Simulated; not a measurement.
# GaNi3: the cost of one run

Program: an electronic-structure code. Level of theory: DFT PBE, scalar-relativistic, plane waves, PAW. These are calculated values, not measurements.

## (1) The system as given

It takes space group P6/mmm (No. 191, hexagonal). The conventional cell has a = 3.673 Å, b = 3.673 Å, c = 3.877 Å, α = 90.00°, β = 90.00°, γ = 120.00°. Ga (site symmetry 6/mmm) is surrounded by 8 Ni at 1.94 to 2.12 Å. Around Ni (site symmetry 6/mmm) lie 2 Ga at 1.94 Å. Ni (site symmetry -6m2) is surrounded by 3 Ga at 2.12 Å and 3 Ni at 2.12 Å.

Coordinates:

```cif
data_structure
_symmetry_space_group_name_H-M 'P 1'
_symmetry_Int_Tables_number 1
_cell_length_a 3.6732
_cell_length_b 3.6732
_cell_length_c 3.8767
_cell_angle_alpha 90.000
_cell_angle_beta 90.000
_cell_angle_gamma 120.000
_cell_volume 45.30
loop_
_atom_site_label
_atom_site_type_symbol
_atom_site_fract_x
_atom_site_fract_y
_atom_site_fract_z
_atom_site_occupancy
Ga1 Ga 0.00000 0.00000 0.00000 1
Ni1 Ni 0.00000 0.00000 0.50000 1
Ni2 Ni 0.33333 0.66667 0.00000 1
Ni3 Ni 0.66667 0.33333 0.00000 1
```

(A quick probe on a coarse mesh, which set the mesh and smearing, is not shown.)

## (3) Rough relaxation on the coarse mesh

input.yaml

```yaml
crystal:
  lattice:
    - [3.6731880521, 0.0, 0.0]
    - [-1.836594026, 3.181074166, 0.0]
    - [0.0, 0.0, 3.8766688183]
  atoms:
    - { symbol: Ga, position: [0.0, 0.0, 0.0] }
    - { symbol: Ni, position: [0.0, 0.0, 0.5] }
    - { symbol: Ni, position: [0.3333333333, 0.6666666667, 0.0] }
    - { symbol: Ni, position: [0.6666666667, 0.3333333333, 0.0] }
basis:
  ecutwfc: 420
kpoints:
  mp_grid: { grid: [6, 6, 4] }
hamiltonian:
  xc: pbe
scf:
  occupations: { method: gaussian, width: 0.1 }
  lower_state_search: "off"
output:
  forces: true
  stress: true
  eigenvalues: true
relax:
  adjacent_minimum: "off"
  f_tol: 0.04
  max_steps: 70
  cell: { stress_tol: 0.4 }
```

Started as:

```console
> dft run input.yaml --threads 1 --pin off --max-ram 2560MiB --backend cpu --events-out ev --progress --plain --runs-dir out
```

What time and memory should one allow on 1 thread of Intel Xeon 6975P-C (Granite Rapids), shared host?

About 15 s, with a peak of 0.41 GiB.
